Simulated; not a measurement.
# Ta3F2: one candidate structure, part 2 of 3

Where does Ta3F2 go from the start given, anti-corundum type (R-3c, No. 167)?

DFT PBE, scalar-relativistic, plane waves, PAW. The steps go on from the part before.

### 3 Rough relaxation on the coarse mesh

Input file input.yaml:

```yaml
crystal:
  lattice:
    - [2.8443138127, 1.6421653454, 5.1770782713]
    - [-2.8443138127, 1.6421653454, 5.1770782713]
    - [0.0, -3.2843306908, 5.1770782713]
  atoms:
    - { symbol: Ta, position: [0.05625, 0.44375, 0.75] }
    - { symbol: Ta, position: [0.75, 0.05625, 0.44375] }
    - { symbol: Ta, position: [0.44375, 0.75, 0.05625] }
    - { symbol: Ta, position: [0.94375, 0.55625, 0.25] }
    - { symbol: Ta, position: [0.25, 0.94375, 0.55625] }
    - { symbol: Ta, position: [0.55625, 0.25, 0.94375] }
    - { symbol: F, position: [0.85218, 0.85218, 0.85218] }
    - { symbol: F, position: [0.64782, 0.64782, 0.64782] }
    - { symbol: F, position: [0.14782, 0.14782, 0.14782] }
    - { symbol: F, position: [0.35218, 0.35218, 0.35218] }
basis:
  ecutwfc: 420
kpoints:
  mp_grid: { grid: [6, 6, 6] }
hamiltonian:
  xc: pbe
scf:
  occupations: { method: gaussian, width: 0.1 }
  lower_state_search: "off"
output:
  forces: true
  stress: true
  eigenvalues: true
relax:
  adjacent_minimum: "off"
  f_tol: 0.04
  max_steps: 70
  cell: { stress_tol: 0.4 }
```

The run is started by

```sh
$ dft run input.yaml --threads 1 --pin off --max-ram 2560MiB --backend cpu --events-out ev --progress --plain --runs-dir out
```

Output:

```text
Warning: RAYON_NUM_THREADS=1 ignored (pool sized by the plan → 1); use --threads N
Engine: dft, aarch64-unknown-linux-gnu
Pseudopotentials: kind: paw
Pseudopotential: Ta, paw, valence charge 13, recommended cutoff 420 eV (normal), Ta.paw
Pseudopotential: F, paw, valence charge 7, recommended cutoff 420 eV (normal), F.paw
Functional definition: PBE
  parameter kappa = 0.804
  parameter beta = 0.06672455060314922
  exchange = pbe_x(kappa = kappa, mu = beta*pi^2/3)
  correlation = pbe_c(beta = beta)
Crystal: 10 atoms, lattice volume = 145.088 Å³
Basis set: ecut = 420 eV, 2861 PW (Γ), exchange–correlation on 90×90×90 points (8 copies of the dense FFT grid, shifted against one another)
Bands: 64, of which v1, the nominal top of the filled ones, is band 53 counted from 1 (52 counted from 0)
Symmetry: 12 space group operations
Space group: R-3c (ITA 167), of the structure as read, at distance tolerance 5.3e-5 Å
k-points: 32 of 216
Non-local potential: Ta, projectors of the file, l = 0: 3, l = 1: 2, l = 2: 2, l = 3: 1
Non-local potential: F, projectors of the file, l = 0: 2, l = 1: 2, l = 2: 1
PAW form: soft (Blöchl's): semilocal exchange-correlation on the pseudo side does not see the compensation charge
PAW one-centre angular grid: Ta, 590 points (default); XC on 64 Gauss nodes
PAW one-centre angular grid: F, 110 points (default); XC on 64 Gauss nodes
Initial density: superposition of atomic densities (neutral atoms: chi_scale 0, normalization atom), corrected by the library's trained network
Initial wavefunctions: pseudopotential atomic-orbital guess
Functional: x = pbe(κ = 0.804, μ = 0.2195149727645171), c = pbe(β = 0.06672455060314922)
SCF iter   1: F=—  HF=-62814.858046 eV  |F-HF|=—  |Δ(HF+E_count)|=         —  Δρ=1.33e-2  dr2=2.94e-1  ethr=1.77e-3  ⟨swp⟩=4.2  Hψ=7639  notcnv=0
preconditioner: auto → Kerker (q_TF=auto, 2.589 Å⁻¹)  [metal: Δε(μ)=0.016 eV  Ē_g=7.107 eV  σ=0.100 eV  W_gap=0.09  n_scr=52 (ndim 8)  ℏωp=21.8 eV  f_vac=0.000  D(μ)=10.01/eV (n_scr^D=118)]
SCF iter   2: F=—  HF=-62814.809894 eV  |F-HF|=—  |Δ(HF+E_count)|=   4.82e-2  Δρ=6.52e-3  dr2=9.42e-2  ethr=2.78e-4  ⟨swp⟩=1.0  Hψ=2373  notcnv=0  defer=1
SCF iter   3: F=—  HF=-62814.787721 eV  |F-HF|=—  |Δ(HF+E_count)|=   2.22e-2  Δρ=1.70e-3  dr2=6.57e-3  ethr=8.89e-5  ⟨swp⟩=2.0  Hψ=2349  notcnv=0  defer=1
SCF iter   4: F=—  HF=-62814.786213 eV  |F-HF|=—  |Δ(HF+E_count)|=   1.51e-3  Δρ=5.45e-4  dr2=3.04e-4  ethr=6.20e-6  ⟨swp⟩=2.0  Hψ=2720  notcnv=0  defer=1
SCF iter   5: F=—  HF=-62814.786199 eV  |F-HF|=—  |Δ(HF+E_count)|=   1.41e-5  Δρ=9.55e-5  dr2=1.00e-5  ethr=2.87e-7  ⟨swp⟩=2.4  Hψ=2948  notcnv=0  defer=1
SCF iter   6: F=—  HF=-62814.786443 eV  |F-HF|=—  |Δ(HF+E_count)|=   2.44e-4  Δρ=2.56e-5  dr2=6.59e-7  ethr=9.46e-9  ⟨swp⟩=2.0  Hψ=2779  notcnv=0  defer=36
SCF iter   7: F=-62814.786443 eV  HF=-62814.786443 eV  |F-HF|=1.88e-8  |Δ(HF+E_count)|=   7.00e-8  Δρ=5.75e-6  dr2=6.49e-8  ethr=9.43e-11  ⟨swp⟩=11.1  Hψ=8650  notcnv=0
SCF 1 converged in 7 iterations: F = -62814.786443 eV  dr2 = 6.49e-8
relax step   1: F+E_penalty+E_count = -62814.78644320 eV  Δ(F+E_penalty+E_count) = +0.000e0 eV  max|allowed force component| = 1.945e0 eV/Å  Δτ_max = 0.0000 Å  P = +6.351 GPa  Ω = 145.088 Å³  (7 SCF iters, dr2 threshold 1.00e-7 eV, accepted)
Crystal: 10 atoms, lattice volume = 154.089 Å³
Basis set: ecut = 420 eV, 2999 PW (Γ), exchange–correlation on 90×90×90 points (8 copies of the dense FFT grid, shifted against one another)
Initial density: handed on by an earlier stage of this run
Initial wavefunctions: those handed on with the density
SCF iter   1: F=—  HF=-62818.602232 eV  |F-HF|=—  |Δ(HF+E_count)|=         —  Δρ=4.88e-2  dr2=6.96e0  ethr=3.10e-3  ⟨swp⟩=10.0  Hψ=9547  notcnv=0
preconditioner: auto → Kerker (q_TF=auto, 2.563 Å⁻¹)  [metal: Δε(μ)=0.023 eV  Ē_g=6.750 eV  σ=0.100 eV  W_gap=0.13  n_scr=52 (ndim 8)  ℏωp=21.2 eV  f_vac=0.000  D(μ)=6.03/eV (n_scr^D=58)]
SCF iter   2: F=—  HF=-62817.194786 eV  |F-HF|=—  |Δ(HF+E_count)|=    1.41e0  Δρ=2.66e-2  dr2=2.73e0  ethr=3.10e-3  ⟨swp⟩=2.5  Hψ=3153  notcnv=0  defer=118
SCF iter   3: F=—  HF=-62816.333095 eV  |F-HF|=—  |Δ(HF+E_count)|=   8.62e-1  Δρ=5.83e-3  dr2=5.22e-2  ethr=2.57e-3  ⟨swp⟩=2.9  Hψ=3120  notcnv=0  defer=118
SCF iter   4: F=—  HF=-62816.324380 eV  |F-HF|=—  |Δ(HF+E_count)|=   8.71e-3  Δρ=2.11e-3  dr2=4.67e-3  ethr=4.92e-5  ⟨swp⟩=2.0  Hψ=3108  notcnv=0  defer=118
SCF iter   5: F=—  HF=-62816.323916 eV  |F-HF|=—  |Δ(HF+E_count)|=   4.64e-4  Δρ=6.20e-4  dr2=6.08e-4  ethr=4.40e-6  ⟨swp⟩=2.0  Hψ=2800  notcnv=0  defer=118
SCF iter   6: F=—  HF=-62816.324158 eV  |F-HF|=—  |Δ(HF+E_count)|=   2.42e-4  Δρ=1.60e-4  dr2=3.26e-5  ethr=5.74e-7  ⟨swp⟩=2.0  Hψ=2736  notcnv=0  defer=118
SCF iter   7: F=—  HF=-62816.324156 eV  |F-HF|=—  |Δ(HF+E_count)|=   1.36e-6  Δρ=3.80e-5  dr2=2.69e-6  ethr=3.07e-8  ⟨swp⟩=2.0  Hψ=2691  notcnv=0  defer=118
SCF iter   8: F=-62816.324156 eV  HF=-62816.324156 eV  |F-HF|=2.14e-8  |Δ(HF+E_count)|=   1.47e-7  Δρ=8.73e-6  dr2=9.97e-8  ethr=9.43e-10  ⟨swp⟩=13.5  Hψ=9191  notcnv=0
SCF 2 converged in 8 iterations: F = -62816.324156 eV  dr2 = 9.97e-8
relax step   2: F+E_penalty+E_count = -62816.32415645 eV  Δ(F+E_penalty+E_count) = -1.538e0 eV  max|allowed force component| = 1.953e0 eV/Å  Δτ_max = 0.1915 Å  P = -2.651 GPa  Ω = 154.089 Å³  energy of the carried Pulay correction = -1.864e-2 eV  (8 SCF iters, dr2 threshold 1.00e-6 eV, accepted)
Crystal: 10 atoms, lattice volume = 159.297 Å³
Basis set: ecut = 420 eV, 3089 PW (Γ), exchange–correlation on 90×90×90 points (8 copies of the dense FFT grid, shifted against one another)
SCF iter   1: F=—  HF=-62819.564302 eV  |F-HF|=—  |Δ(HF+E_count)|=         —  Δρ=4.74e-2  dr2=6.04e0  ethr=3.10e-3  ⟨swp⟩=9.3  Hψ=8709  notcnv=0
preconditioner: auto → Kerker (q_TF=auto, 2.549 Å⁻¹)  [metal: Δε(μ)=0.044 eV  Ē_g=6.305 eV  σ=0.100 eV  W_gap=0.25  n_scr=52 (ndim 8)  ℏωp=20.8 eV  f_vac=0.000  D(μ)=5.40/eV (n_scr^D=46)]
SCF iter   2: F=—  HF=-62818.322980 eV  |F-HF|=—  |Δ(HF+E_count)|=    1.24e0  Δρ=2.52e-2  dr2=2.39e0  ethr=3.10e-3  ⟨swp⟩=2.8  Hψ=3337  notcnv=0  defer=118
SCF iter   3: F=—  HF=-62817.567471 eV  |F-HF|=—  |Δ(HF+E_count)|=   7.56e-1  Δρ=5.67e-3  dr2=6.34e-2  ethr=2.25e-3  ⟨swp⟩=2.8  Hψ=3079  notcnv=0  defer=118
SCF iter   4: F=—  HF=-62817.554572 eV  |F-HF|=—  |Δ(HF+E_count)|=   1.29e-2  Δρ=1.71e-3  dr2=3.79e-3  ethr=5.98e-5  ⟨swp⟩=2.0  Hψ=2768  notcnv=0  defer=118
SCF iter   5: F=—  HF=-62817.554592 eV  |F-HF|=—  |Δ(HF+E_count)|=   2.03e-5  Δρ=8.54e-4  dr2=8.81e-4  ethr=3.58e-6  ⟨swp⟩=2.0  Hψ=2868  notcnv=0  defer=118
SCF iter   6: F=—  HF=-62817.554793 eV  |F-HF|=—  |Δ(HF+E_count)|=   2.01e-4  Δρ=1.75e-4  dr2=4.41e-5  ethr=8.31e-7  ⟨swp⟩=2.0  Hψ=2935  notcnv=0  defer=118
SCF iter   7: F=—  HF=-62817.554803 eV  |F-HF|=—  |Δ(HF+E_count)|=   9.32e-6  Δρ=4.91e-5  dr2=4.44e-6  ethr=4.16e-8  ⟨swp⟩=2.0  Hψ=2494  notcnv=0  defer=118
SCF iter   8: F=-62817.554804 eV  HF=-62817.554804 eV  |F-HF|=2.50e-9  |Δ(HF+E_count)|=   1.06e-6  Δρ=9.47e-6  dr2=9.16e-8  ethr=9.43e-10  ⟨swp⟩=13.4  Hψ=9245  notcnv=0
SCF 3 converged in 8 iterations: F = -62817.554804 eV  dr2 = 9.16e-8
relax step   3: F+E_penalty+E_count = -62817.55480375 eV  Δ(F+E_penalty+E_count) = -1.231e0 eV  max|allowed force component| = 1.668e0 eV/Å  Δτ_max = 0.1950 Å  P = -5.693 GPa  Ω = 159.297 Å³  energy of the carried Pulay correction = -2.892e-2 eV  (8 SCF iters, dr2 threshold 1.00e-6 eV, accepted)
[... from here on, the SCF cycles and remarks between the steps are left out ...]
relax step   4: F+E_penalty+E_count = -62818.76292152 eV  Δ(F+E_penalty+E_count) = -1.208e0 eV  max|allowed force component| = 1.676e0 eV/Å  Δτ_max = 0.1948 Å  P = -3.182 GPa  Ω = 157.263 Å³  energy of the carried Pulay correction = -2.495e-2 eV  (8 SCF iters, dr2 threshold 1.00e-6 eV, accepted)
relax step   5: F+E_penalty+E_count = -62819.87973891 eV  Δ(F+E_penalty+E_count) = -1.117e0 eV  max|allowed force component| = 1.446e0 eV/Å  Δτ_max = 0.1948 Å  P = -1.788 GPa  Ω = 155.045 Å³  energy of the carried Pulay correction = -2.055e-2 eV  (8 SCF iters, dr2 threshold 1.00e-6 eV, accepted)
relax step   6: F+E_penalty+E_count = -62820.78093754 eV  Δ(F+E_penalty+E_count) = -9.012e-1 eV  max|allowed force component| = 7.494e-1 eV/Å  Δτ_max = 0.1949 Å  P = -0.083 GPa  Ω = 152.213 Å³  energy of the carried Pulay correction = -1.485e-2 eV  (7 SCF iters, dr2 threshold 1.00e-6 eV, accepted)
relax step   7: F+E_penalty+E_count = -62820.93095405 eV  Δ(F+E_penalty+E_count) = -1.500e-1 eV  max|allowed force component| = 6.668e-1 eV/Å  Δτ_max = 0.1920 Å  P = +1.845 GPa  Ω = 151.787 Å³  energy of the carried Pulay correction = -1.398e-2 eV  (7 SCF iters, dr2 threshold 1.00e-6 eV, accepted)
relax step   8: F+E_penalty+E_count = -62820.99700582 eV  Δ(F+E_penalty+E_count) = -6.605e-2 eV  max|allowed force component| = 2.184e-1 eV/Å  Δτ_max = 0.0620 Å  P = +1.031 GPa  Ω = 152.969 Å³  energy of the carried Pulay correction = -1.638e-2 eV  (7 SCF iters, dr2 threshold 1.00e-6 eV, accepted)
relax step   9: F+E_penalty+E_count = -62821.03498962 eV  Δ(F+E_penalty+E_count) = -3.798e-2 eV  max|allowed force component| = 4.923e-2 eV/Å  Δτ_max = 0.0138 Å  P = -0.271 GPa  Ω = 153.406 Å³  energy of the carried Pulay correction = -1.726e-2 eV  (6 SCF iters, dr2 threshold 1.00e-6 eV, accepted)
relax step  10: F+E_penalty+E_count = -62821.03656845 eV  Δ(F+E_penalty+E_count) = -1.579e-3 eV  max|allowed force component| = 6.509e-3 eV/Å  Δτ_max = 0.0066 Å  P = +0.150 GPa  Ω = 153.024 Å³  energy of the carried Pulay correction = -1.649e-2 eV  (6 SCF iters, dr2 threshold 1.51e-7 eV, accepted)
relax step  11: F+E_penalty+E_count = -62821.07026009 eV  Δ(F+E_penalty+E_count) = -3.369e-2 eV  max|allowed force component| = 4.983e-3 eV/Å  Δτ_max = 0.0000 Å  P = +0.561 GPa  Ω = 153.024 Å³  stress off target by 7.36e-1 GPa  SCF on the basis re-selected at this cell (its energy is not comparable with the rows above)  (6 SCF iters)
relax step  12: F+E_penalty+E_count = -62821.07036838 eV  Δ(F+E_penalty+E_count) = -1.083e-4 eV  max|allowed force component| = 3.518e-3 eV/Å  Δτ_max = 0.0013 Å  P = +0.015 GPa  Ω = 153.467 Å³  energy of the carried Pulay correction = -9.317e-4 eV  (6 SCF iters, dr2 threshold 1.00e-6 eV, accepted)
iter 1 solved again at ethr=3.93e-8 eV; its pass at ethr=3.10e-3 eV (dr2=4.17e-5 eV) is discarded
SCF iter   1: F=—  HF=-62821.071090 eV  |F-HF|=—  |Δ(HF+E_count)|=         —  Δρ=6.13e-5  dr2=2.39e-7  ethr=3.93e-8  ⟨swp⟩=3.9  Hψ=13465  notcnv=0
preconditioner: auto → Kerker (q_TF=auto, 2.565 Å⁻¹)  [metal: Δε(μ)=0.038 eV  Ē_g=6.261 eV  σ=0.100 eV  W_gap=0.21  n_scr=52 (ndim 8)  ℏωp=21.2 eV  f_vac=0.000  D(μ)=4.39/eV (n_scr^D=26)]
SCF iter   2: F=—  HF=-62821.071265 eV  |F-HF|=—  |Δ(HF+E_count)|=   1.75e-4  Δρ=3.05e-5  dr2=5.06e-8  ethr=2.26e-10  ⟨swp⟩=2.0  Hψ=3615  notcnv=0
iter 3 did not close the SCF: its close was put off for the readings that it lacked (scf_convergence_deferred on its scf_iter line)
SCF iter   3: F=-62821.071270 eV  HF=-62821.071270 eV  |F-HF|=1.52e-7  |Δ(HF+E_count)|=   5.10e-6  Δρ=5.43e-6  dr2=2.96e-9  ethr=4.78e-11  ⟨swp⟩=2.0  Hψ=2671  notcnv=0
iter 4 did not close the SCF: its close was put off for the readings that it lacked (scf_convergence_deferred on its scf_iter line)
SCF iter   4: F=-62821.071270 eV  HF=-62821.071270 eV  |F-HF|=6.69e-10  |Δ(HF+E_count)|=   1.52e-7  Δρ=4.99e-7  dr2=2.92e-10  ethr=2.79e-12  ⟨swp⟩=2.0  Hψ=2458  notcnv=0
iter 5 did not close the SCF: its close was put off for the readings that it lacked (scf_convergence_deferred on its scf_iter line)
SCF iter   5: F=-62821.071270 eV  HF=-62821.071270 eV  |F-HF|=4.37e-11  |Δ(HF+E_count)|=  7.06e-10  Δρ=8.45e-8  dr2=7.52e-12  ethr=1.00e-12  ⟨swp⟩=1.0  Hψ=2048  notcnv=0
SCF iter   6: F=-62821.071270 eV  HF=-62821.071270 eV  |F-HF|=1.46e-11  |Δ(HF+E_count)|=  2.91e-11  Δρ=1.43e-8  dr2=5.59e-13  ethr=1.00e-12  ⟨swp⟩=2.2  Hψ=4777  notcnv=0
SCF 13 converged in 6 iterations: F = -62821.071270 eV  dr2 = 5.59e-13
relax step  13: F+E_penalty+E_count = -62821.07127003 eV  Δ(F+E_penalty+E_count) = -9.017e-4 eV  max|allowed force component| = 3.482e-3 eV/Å  Δτ_max = 0.0000 Å  P = +0.019 GPa  Ω = 153.467 Å³  stress off target by 4.08e-2 GPa  SCF on the basis re-selected at this cell (its energy is not comparable with the rows above)  (6 SCF iters)
basis re-selected at this cell: Δ(F+E_penalty+E_count) = -9.017e-4 eV, ΔP = +0.003 GPa vs the last step (what re-selecting the basis moved, of the pressure what is left beyond the Pulay correction that the steps carried, after the strain that the cell walked since its last selection, with what the two solves' SCF thresholds leave and, on support functions, any second-order correction that the steps lacked; it is no measure of the basis error at this ecutwfc). This SCF's stress stands 4.08e-2 GPa from its target on what of the cell is left free (relax.cell.stress_tol is 4.00e-1 GPa) and its largest allowed force component is 3.48e-3 eV/Å (relax.f_tol is 4.00e-2 eV/Å): within both
SCF converged after 6 iterations
Free energy (F): -62821.071270 eV
Harris-Foulkes:  -62821.071270 eV  (|F-HF|=1.46e-11)
Internal energy: -62821.049298 eV  (E = F + TS)
E sigma→0 (E₀):  -62821.060284 eV
Entropy (-TS):   -0.021972 eV (-2.197 meV/atom)
Fermi energy:    14.943531 eV
--- Per-component energies (eV) ---
  E_band       = -906.272607
  E_kinetic    = 3008.130058
  E_local      = -5832.897395  (includes V_loc(G=0)·N_el)
  E_nonlocal   = 378.059004
  E_hartree    = 2048.959856
  E_xc         = -1620.722910
  E_vxc        = -1621.476354  (∫ρ·V_xc dr)
  E_paw        = -51178.014440  (= ΣΔE_a)
  E_vpaw       = -936.016843  (= ΣTr[D̂ρ^β])
  E_aug_tail   = 0.009225  (compensation charges beyond the density's cutoff)
  E_ewald      = -9624.572697
  E_smearing   = -0.021972  (= −TS)
  E_closure    = 0.000000  (closes the sum)
  Σ components = -62821.071270   (vs F -62821.071270, Δ=0.00e0)
--- Forces (eV/Å), atoms counted from 1 ---
  atom   1  Ta     0.00348187     0.00000000    -0.00000000
  atom   2  Ta    -0.00174093     0.00301539    -0.00000000
  atom   3  Ta    -0.00174093    -0.00301539     0.00000000
  atom   4  Ta    -0.00348187    -0.00000000     0.00000000
  atom   5  Ta     0.00174093    -0.00301539     0.00000000
  atom   6  Ta     0.00174093     0.00301539     0.00000000
  atom   7  F      0.00000000     0.00000000     0.00134268
  atom   8  F      0.00000000    -0.00000000    -0.00134268
  atom   9  F     -0.00000000    -0.00000000    -0.00134268
  atom  10  F     -0.00000000     0.00000000     0.00134268
  max |Σ_I F_I| component: 1.63e-17 eV/Å
--- Stress (GPa, compression-positive) ---
        0.040773       0.000000       0.000000
        0.000000       0.040773       0.000000
        0.000000       0.000000      -0.024859
  P = ⅓ Tr σ = 0.0189 GPa (0.189 kbar)
--- Band table (eV; the first three rows and the last of 32) ---
  k-point 0: bands = ["-53.1542", "-53.1212", "-53.0969", "-53.0969", "-53.0829", "-53.0829", "-20.0291", "-19.9413", "-19.8631", "-19.8631", "-19.8533", "-19.8533", "-19.7933", "-19.6941", "-19.6433", "-19.5487", "-19.5487", "-19.3506", "-19.3506", "-19.3404", "-19.3404", "-19.2975", "-19.2975", "-19.2900", "-11.0801", "-10.8996", "-10.6296", "-10.5108", "6.5044", "6.5044", "6.7257", "6.7257", "6.8659", "6.9640", "6.9909", "6.9909", "7.1745", "7.1745", "8.4489", "8.7186", "9.7933", "12.3805", "12.3805", "12.6011", "13.3060", "13.3060", "13.6095", "13.6095", "13.9408", "14.1286", "14.1860", "14.1860", "14.6406", "15.4180", "16.1944", "16.8378", "16.8378", "17.1724", "17.1724", "17.2316", "17.3037", "17.4531", "17.4531", "18.1094"]
  k-point 1: bands = ["-53.1521", "-53.1238", "-53.0961", "-53.0955", "-53.0838", "-53.0835", "-20.0161", "-19.9510", "-19.8900", "-19.8855", "-19.8443", "-19.8269", "-19.7739", "-19.6531", "-19.6165", "-19.5638", "-19.5441", "-19.3699", "-19.3688", "-19.3427", "-19.3420", "-19.3279", "-19.2970", "-19.2896", "-11.0599", "-10.9105", "-10.6185", "-10.5218", "6.4326", "6.5135", "6.5685", "6.6512", "6.9032", "6.9412", "6.9949", "7.0269", "7.0932", "7.1509", "8.4482", "8.6876", "10.1733", "12.4229", "12.5525", "12.7871", "13.2349", "13.4677", "13.6038", "13.7740", "13.8774", "14.1220", "14.1730", "14.3965", "14.6983", "15.4961", "16.1685", "16.6715", "16.6798", "16.9465", "16.9517", "17.3336", "17.3442", "17.3643", "17.5266", "17.7040"]
  k-point 2: bands = ["-53.1464", "-53.1303", "-53.0941", "-53.0928", "-53.0861", "-53.0852", "-19.9917", "-19.9679", "-19.9139", "-19.9052", "-19.8226", "-19.7943", "-19.7256", "-19.6080", "-19.5902", "-19.5731", "-19.5231", "-19.4112", "-19.4064", "-19.3974", "-19.3507", "-19.3487", "-19.2942", "-19.2884", "-11.0147", "-10.9366", "-10.5948", "-10.5461", "6.2458", "6.3712", "6.4777", "6.5640", "6.8823", "6.8899", "7.0018", "7.0498", "7.0861", "7.0955", "8.4852", "8.6182", "11.0226", "12.4124", "12.8921", "13.1069", "13.1288", "13.5176", "13.8686", "13.9695", "14.0091", "14.1503", "14.1511", "14.6768", "14.8282", "15.5444", "16.0824", "16.3449", "16.4875", "16.5447", "16.7080", "17.2045", "17.3516", "17.3926", "17.4760", "17.7671"]
  k-point 31: bands = ["-53.1377", "-53.1377", "-53.0899", "-53.0899", "-53.0899", "-53.0899", "-19.9975", "-19.9975", "-19.8243", "-19.8243", "-19.8243", "-19.8243", "-19.6613", "-19.6613", "-19.5428", "-19.5428", "-19.4750", "-19.4750", "-19.4750", "-19.4750", "-19.3304", "-19.3304", "-19.3304", "-19.3304", "-10.9745", "-10.9745", "-10.5792", "-10.5792", "6.5816", "6.5816", "6.5816", "6.5816", "6.7315", "6.7315", "7.0949", "7.0949", "7.0949", "7.0949", "8.5298", "8.5298", "12.1024", "12.1024", "13.0194", "13.0194", "13.0194", "13.0194", "14.0743", "14.0743", "14.1913", "14.1913", "14.1913", "14.1913", "14.7364", "14.7364", "15.7227", "15.7227", "16.6055", "16.6055", "16.6055", "16.6055", "17.6892", "17.6892", "17.6892", "17.6892"]
--- Relaxed structure (11 steps of the walk, 11 accepted, 2 SCFs on fresh bases) ---
  F+E_penalty+E_count = -62821.07127003 eV   max|allowed force component| = 3.482e-3 eV/Å   (the final SCF, on the basis selected at the relaxed cell)
  cell:  # Å, volume = 153.4665 Å³
    - [2.963731782433387, 1.7111113423937654, 5.043653935696225]
    - [-2.963731782433387, 1.7111113423937654, 5.043653935696225]
    - [-4.332394192117213e-34, -3.4222226847875308, 5.043653935696225]
  atoms:
    - { symbol: Ta, position: [0.023087418738630627, 0.4769125812613695, 0.75] }
    - { symbol: Ta, position: [0.75, 0.023087418738630683, 0.4769125812613695] }
    - { symbol: Ta, position: [0.4769125812613694, 0.75, 0.023087418738630572] }
    - { symbol: Ta, position: [0.9769125812613695, 0.5230874187386306, 0.25000000000000006] }
    - { symbol: Ta, position: [0.2500000000000002, 0.9769125812613695, 0.5230874187386307] }
    - { symbol: Ta, position: [0.5230874187386307, 0.2500000000000001, 0.9769125812613696] }
    - { symbol: F, position: [0.9231704297442492, 0.9231704297442492, 0.9231704297442492] }
    - { symbol: F, position: [0.5768295702557509, 0.5768295702557509, 0.5768295702557509] }
    - { symbol: F, position: [0.0768295702557508, 0.0768295702557508, 0.07682957025575075] }
    - { symbol: F, position: [0.42317042974424923, 0.42317042974424923, 0.42317042974424923] }
```

Run time: 4.2 min. Hardware: 1 thread of Arm Neoverse V1, shared host; peak memory 0.56 GiB.

The steps of the relaxation:

| step | energy from step 1 (eV/cell) | largest force component (eV/Å) | pressure (GPa) | volume (Å³) |
| --- | --- | --- | --- | --- |
| 1 | 0.0000 | 1.9452 | 6.35 | 145.09 |
| 2 | -1.5377 | 1.9530 | -2.65 | 154.09 |
| 3 | -2.7684 | 1.6675 | -5.69 | 159.30 |
| 4 | -3.9765 | 1.6764 | -3.18 | 157.26 |
| 5 | -5.0933 | 1.4459 | -1.79 | 155.04 |
| 6 | -5.9945 | 0.7494 | -0.08 | 152.21 |
| 7 | -6.1445 | 0.6668 | 1.84 | 151.79 |
| 8 | -6.2106 | 0.2184 | 1.03 | 152.97 |
| 9 | -6.2485 | 0.0492 | -0.27 | 153.41 |
| 10 | -6.2501 | 0.0065 | 0.15 | 153.02 |
| 11 | -6.2838 | 0.0050 | 0.56 | 153.02 |
| 12 | -6.2839 | 0.0035 | 0.02 | 153.47 |
| 13 | -6.2848 | 0.0035 | 0.02 | 153.47 |

Step 1 is the start. Steps 11, 13 each repeat the geometry before them on a plane-wave basis chosen anew, so the energy can jump there without any move.

Lengths and angles in the start's conventional setting:

|  | before | after | change |
| --- | --- | --- | --- |
| a (Å) | 5.689 | 5.927 | +4.2 % |
| b (Å) | 5.689 | 5.927 | +4.2 % |
| c (Å) | 15.531 | 15.131 | -2.6 % |
| volume (Å³/atom) | 14.51 | 15.35 | +5.8 % |
| shortest distance (Å) | 2.217 | 2.179 | -1.7 % |
| space group (0.01 Å) | R-3c | R-3c | same |

The run keeps the 12 symmetry operations of the start, so it could not have lowered the symmetry.

(Part 2 of 3 ends here.)
